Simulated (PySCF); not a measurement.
# C2H6BFSe (SMILES C[Se]B(C)F) at 6 levels

Aim: a comparison of 6 runs (HF/STO-3G, HF/3-21G, B3LYP/6-31G*, B2PLYP/def2-SVP, wB97M-V/def2-SVP, SCS-MP2/def2-SVP) of C2H6BFSe. The job is set up through a Python script.

Program for the calculation: PySCF 2.14.0.

1 further run of the same task is left out (set aside as unsound or not needed).

## (1) The system as given

C2H6BFSe: 11 atoms, total charge 0, spin state singlet. As SMILES, `C[Se]B(C)F`. The C1–H7 distance was set to 1.631 Å, away from the relaxed value. At this shape a bond of the SMILES string is far longer than usual.

Bond lengths: C1–Se2 1.950 Å, Se2–B3 1.940 Å, B3–C4 1.559 Å, B3–F5 1.334 Å, C1–H6 1.088 Å, C1–H8 1.087 Å, C4–H9 1.089 Å, C4–H10 1.096 Å, C4–H11 1.095 Å. Some angles: C1–Se2–B3 101.0°, Se2–B3–C4 127.0°, Se2–B3–F5 114.2°, C4–B3–F5 118.7°, Se2–C1–H6 106.4°, Se2–C1–H8 110.4°, B3–C4–H9 115.0°, B3–C4–H10 108.9°, B3–C4–H11 109.6°, H6–C1–H8 109.4°. A long bond or contact: C1–H7 1.631 Å.

## (2) The energy at HF/STO-3G (run 1)

Contents of job.py:

```python
from pyscf import gto, scf

mol = gto.M(
    atom='''
C     -2.787817     0.295738    -2.619349
Se    -3.791828     1.310710     0.778000
B     -0.525436     1.577162     2.422440
C      2.115834     1.093014     1.211503
F     -0.639954     2.275982     4.841478
H     -4.522018     0.130009    -3.712556
H     -1.357768    -2.433967    -2.544516
H     -1.580282     1.726828    -3.465758
H      2.070102     0.311801    -0.691640
H      3.162553     2.879183     1.146875
H      3.213198    -0.175181     2.423007
''',
    verbose=3,
    max_memory=1860,
    basis='sto-3g',
    unit='bohr',
    charge=0,
)

hf = scf.RHF(mol)
hf.conv_tol = 1e-10
hf.kernel()
if not hf.converged:
    hf = hf.newton().run(hf.mo_coeff, hf.mo_occ)

energy = hf.e_tot
print('E(%s) = %.9f' % ('HF', energy))
```

Launch:

```
$ OMP_NUM_THREADS=1 python job.py
```

The log of the run:

```text
converged SCF energy = -2574.25507077436
E(HF) = -2574.255070774
```

Run time: 2 s. Hardware: 1 thread of Intel Xeon at 2.70GHz, shared host; peak memory 0.1 GiB.

## (3) The energy at HF/3-21G (run 2)

Contents of job.py:

```python
from pyscf import gto, scf

system = gto.M(
    atom='''
C       -1.475249       0.156498      -1.386100
Se      -2.006549       0.693598       0.411700
B       -0.278049       0.834598       1.281900
C        1.119651       0.578398       0.641100
F       -0.338649       1.204398       2.562000
H       -2.392949       0.068798      -1.964600
H       -0.718500      -1.288000      -1.346500
H       -0.836249       0.913798      -1.834000
H        1.095451       0.164998      -0.366000
H        1.673551       1.523598       0.606900
H        1.700351      -0.092702       1.282200
''',
    spin=0,
    basis='3-21g',
    verbose=4,
    max_memory=1860,
)

mf = scf.RHF(system)
mf.conv_tol = 1e-10
mf.kernel()
if not mf.converged:
    mf = mf.newton().run(mf.mo_coeff, mf.mo_occ)

e_final = mf.e_tot
print('Final energy', e_final)
```

Launch:

```
$ OMP_NUM_THREADS=1 python job.py
```

The log of the run:

```text
PySCF version 2.14.0

[INPUT] num. atoms = 11
[INPUT] num. electrons = 66
[INPUT] charge = 0
[INPUT] spin (= nelec alpha-beta = 2S) = 0
[INPUT] symmetry False subgroup None
[INPUT] Mole.unit = angstrom
[INPUT] Symbol           X                Y                Z      unit          X                Y                Z       unit  Magmom
[INPUT]  1 C     -1.475249000000   0.156498000000  -1.386100000000 AA   -2.787816575538   0.295738359042  -2.619349381260 Bohr   0.0
[INPUT]  2 Se    -2.006549000000   0.693598000000   0.411700000000 AA   -3.791828065520   1.310710260546   0.778000245483 Bohr   0.0
[INPUT]  3 B     -0.278049000000   0.834598000000   1.281900000000 AA   -0.525436459209   1.577161644110   2.422439919080 Bohr   0.0
[INPUT]  4 C      1.119651000000   0.578398000000   0.641100000000 AA    2.115833745095   1.093013810996   1.211503418459 Bohr   0.0
[INPUT]  5 F     -0.338649000000   1.204398000000   2.562000000000 AA   -0.639953862358   2.275982364974   4.841478331136 Bohr   0.0
[INPUT]  6 H     -2.392949000000   0.068798000000  -1.964600000000 AA   -4.522018240052   0.130009377918  -3.712555944321 Bohr   0.0
[INPUT]  7 H     -0.718500000000  -1.288000000000  -1.346500000000 AA   -1.357768220500  -2.433967248440  -2.544516226727 Bohr   0.0
[INPUT]  8 H     -0.836249000000   0.913798000000  -1.834000000000 AA   -1.580281581941   1.726827953175  -3.465757712452 Bohr   0.0
[INPUT]  9 H      1.095451000000   0.164998000000  -0.366000000000 AA    2.070102372881   0.311801031101  -0.691639761591 Bohr   0.0
[INPUT] 10 H      1.673551000000   1.523598000000   0.606900000000 AA    3.162553045492   2.879182943935   1.146874784999 Bohr   0.0
[INPUT] 11 H      1.700351000000  -0.092702000000   1.282200000000 AA    3.213197705630  -0.175181391199   2.423006836917 Bohr   0.0

nuclear repulsion = 325.860010017916
number of shells = 42
number of NR pGTOs = 132
number of NR cGTOs = 70
basis = 3-21g
ecp = {}

******** <class 'pyscf.scf.hf.RHF'> ********
method = RHF
initial guess = minao
damping factor = 0
level_shift factor = 0
DIIS = <class 'pyscf.scf.diis.CDIIS'>
diis_start_cycle = 1
diis_space = 8
diis_damp = 0
SCF conv_tol = 1e-10
SCF conv_tol_grad = None
SCF max_cycles = 50
direct_scf = True
direct_scf_tol = 1e-13
Set gradient conv threshold to 1e-05
Initial guess from minao.
init E= -2588.62266622152
  HOMO = -0.286583648948528  LUMO = 0.0115097798073385  gap/eV = 8.11154
cycle= 1 E= -2590.65034815628  delta_E= -2.03  |g|= 0.533  |ddm|=  2.9
  HOMO = -0.320330624512891  LUMO = 0.0857454764716827  gap/eV = 11.04989
cycle= 2 E= -2590.72228057906  delta_E= -0.0719  |g|= 0.287  |ddm|= 0.906
  HOMO = -0.334774634378084  LUMO = 0.118172049226167  gap/eV = 12.32531
cycle= 3 E= -2590.73820177266  delta_E= -0.0159  |g|= 0.047  |ddm|= 0.302
  HOMO = -0.341259502665563  LUMO = 0.122552325680771  gap/eV = 12.62096
cycle= 4 E= -2590.73921532153  delta_E= -0.00101  |g|= 0.0118  |ddm|= 0.0926
  HOMO = -0.339542728932223  LUMO = 0.122511105281958  gap/eV = 12.57313
cycle= 5 E= -2590.73928990988  delta_E= -7.46e-05  |g|= 0.00332  |ddm|= 0.0271
  HOMO = -0.340086458276522  LUMO = 0.122899178011247  gap/eV = 12.59848
cycle= 6 E= -2590.73929858794  delta_E= -8.68e-06  |g|= 0.000959  |ddm|= 0.00964
  HOMO = -0.340222782062369  LUMO = 0.12291432672768  gap/eV = 12.60260
cycle= 7 E= -2590.73929925443  delta_E= -6.66e-07  |g|= 0.000343  |ddm|= 0.00245
  HOMO = -0.340227276076927  LUMO = 0.122966712761976  gap/eV = 12.60415
cycle= 8 E= -2590.73929933826  delta_E= -8.38e-08  |g|= 7.34e-05  |ddm|= 0.000967
  HOMO = -0.34023075181516  LUMO = 0.122967258013628  gap/eV = 12.60426
cycle= 9 E= -2590.73929934226  delta_E= -4e-09  |g|= 2.33e-05  |ddm|= 0.000214
  HOMO = -0.340231978000696  LUMO = 0.122967644369593  gap/eV = 12.60430
cycle= 10 E= -2590.7392993426  delta_E= -3.37e-10  |g|= 6.86e-06  |ddm|= 6.1e-05
  HOMO = -0.340232411160541  LUMO = 0.122967669240341  gap/eV = 12.60432
cycle= 11 E= -2590.73929934264  delta_E= -4.23e-11  |g|= 1.38e-06  |ddm|= 2.51e-05
  HOMO = -0.340232165406442  LUMO = 0.122967762693853  gap/eV = 12.60431
Extra cycle  E= -2590.73929934264  delta_E= 3.64e-12  |g|= 6.24e-07  |ddm|= 3.4e-06
converged SCF energy = -2590.73929934264
Final energy -2590.7392993426392
```

It took 2.4 s on 1 thread of Intel Xeon at 2.70GHz, shared host; peak memory 0.12 GiB.

Run 3 isn't shown in full; the table further down has it.

## (4) The energy at B2PLYP/def2-SVP (run 4)

Contents of input.py:

```python
from pyscf import gto, dft, mp

mol = gto.Mole()
mol.atom = [
    ('C', (-1.475249, 0.156498, -1.386100)),
    ('Se', (-2.006549, 0.693598, 0.411700)),
    ('B', (-0.278049, 0.834598, 1.281900)),
    ('C', (1.119651, 0.578398, 0.641100)),
    ('F', (-0.338649, 1.204398, 2.562000)),
    ('H', (-2.392949, 0.068798, -1.964600)),
    ('H', (-0.718500, -1.288000, -1.346500)),
    ('H', (-0.836249, 0.913798, -1.834000)),
    ('H', (1.095451, 0.164998, -0.366000)),
    ('H', (1.673551, 1.523598, 0.606900)),
    ('H', (1.700351, -0.092702, 1.282200)),
]
mol.max_memory = 1860
mol.basis = 'def2-svp'
mol.charge = 0
mol.spin = 0
mol.verbose = 3
mol.build()

mf = dft.RKS(mol, xc='0.53*HF + 0.47*B88, 0.73*LYP')
mf.conv_tol = 1e-10
mf.grids.level = 5
mf.kernel()
if not mf.converged:
    mf = mf.newton().run(mf.mo_coeff, mf.mo_occ)

pt = mp.MP2(mf, frozen=13).run()
etot = mf.e_tot + 0.27 * pt.e_corr
print('PT2 part  %.8f' % (0.27 * pt.e_corr))
print('E = %.10f Eh' % etot)
```

Launch:

```
$ OMP_NUM_THREADS=1 python input.py
```

The log of the run:

```text
converged SCF energy = -2604.78256771402
E(RMP2) = -2605.75381608487  E_corr = -0.971248370858972
E(SCS-RMP2) = -2605.72644136339  E_corr = -0.943873649371903
PT2 part  -0.26223706
E = -2605.0448047741 Eh
```

It took 57 s on 1 thread of Intel Xeon at 2.70GHz, shared host; peak memory 0.67 GiB.

Run 5 isn't shown in full; the table further down has it.

## (5) The energy at SCS-MP2/def2-SVP (run 6)

Contents of input.py:

```python
from pyscf import gto, scf, mp

system = gto.Mole()
system.atom = '''
C     -1.475249     0.156498    -1.386100
Se    -2.006549     0.693598     0.411700
B     -0.278049     0.834598     1.281900
C      1.119651     0.578398     0.641100
F     -0.338649     1.204398     2.562000
H     -2.392949     0.068798    -1.964600
H     -0.718500    -1.288000    -1.346500
H     -0.836249     0.913798    -1.834000
H      1.095451     0.164998    -0.366000
H      1.673551     1.523598     0.606900
H      1.700351    -0.092702     1.282200
'''
system.max_memory = 1860
system.verbose = 4
system.basis = 'def2-svp'
system.build()

hf = scf.RHF(system)
hf.conv_tol = 1e-10
hf.kernel()
if not hf.converged:
    hf = hf.newton().run(hf.mo_coeff, hf.mo_occ)

pt = mp.MP2(hf, frozen=13).run()
energy = hf.e_tot + 1.2 * pt.e_corr_os + pt.e_corr_ss / 3
print('Final energy', energy)
```

Launch:

```
$ OMP_NUM_THREADS=1 python input.py
```

The log of the run:

```text
PySCF version 2.14.0

[... 67 lines left out ...]
converged SCF energy = -2602.7508966167
[... 1 line left out ...]
******** <class 'pyscf.mp.mp2.RMP2'> ********
nocc = 20, nmo = 105
frozen orbitals 13
E(RMP2) = -2603.5493694049  E_corr = -0.798472788195837
E(SCS-RMP2) = -2603.52726432644  E_corr = -0.776367709741384
E_corr(same-spin) = -0.209768810877255
E_corr(oppo-spin) = -0.588703977318582
Final energy -2603.5272643264407
```

Wall time 9.6 s (1 thread of Intel Xeon at 2.70GHz, shared host); peak memory 0.41 GiB.

## (6) All runs side by side

```
run                               level  integration grid  frozen core orbitals   energy (Eh)  dipole moment (D) of the reference  HOMO energy (eV)  LUMO energy (eV)  wall time
  1                           HF/STO-3G                 –                     –  -2574.255071                                1.86             -7.07              7.54        2 s
  2                            HF/3-21G                 –                     –  -2590.739299                                2.41             -9.26              3.35      2.4 s
  3  B3LYP/6-31G* (spherical functions)                 5                     –  -2605.821102                                2.02             -6.55             -0.79       55 s
  4                     B2PLYP/def2-SVP                 5                    13  -2605.044805                                2.13             -7.76              0.55       57 s
  5                    wB97M-V/def2-SVP                 5                     –  -2605.413788                                2.02             -8.96              1.24      5 min
  6                    SCS-MP2/def2-SVP                 –                    13  -2603.527264                                2.32             -9.37              2.76      9.6 s
```

## (7) Outcome

| quantity | value |
| --- | --- |
| run 6: total energy | -2603.52726 Eh |
| run 6: dipole moment (Hartree–Fock density) | 2.32 D |
| run 6: HOMO energy (Hartree–Fock orbitals) | -9.37 eV |
| run 6: LUMO energy (Hartree–Fock orbitals) | 2.76 eV |
| run 6: HOMO–LUMO gap (Hartree–Fock orbitals) | 12.12 eV |
| run 6: correlation energy (13 core orbitals frozen) | -776.4 mEh |

Over runs 1, 2, 3, 4, 5 the dipole moment (its size) runs from 1.86 D (HF/STO-3G) to 2.41 D (HF/3-21G). Over runs 1, 2, 3, 4, 5 the HOMO–LUMO gap runs from 5.76 eV (B3LYP/6-31G*) to 14.61 eV (HF/STO-3G). The two ends differ in method and basis. Totals of different functionals can't be ranked against each other. In run 1 the basis is minimal, so the values are rough. All runs together took 7.1 min, the longest 5 min.
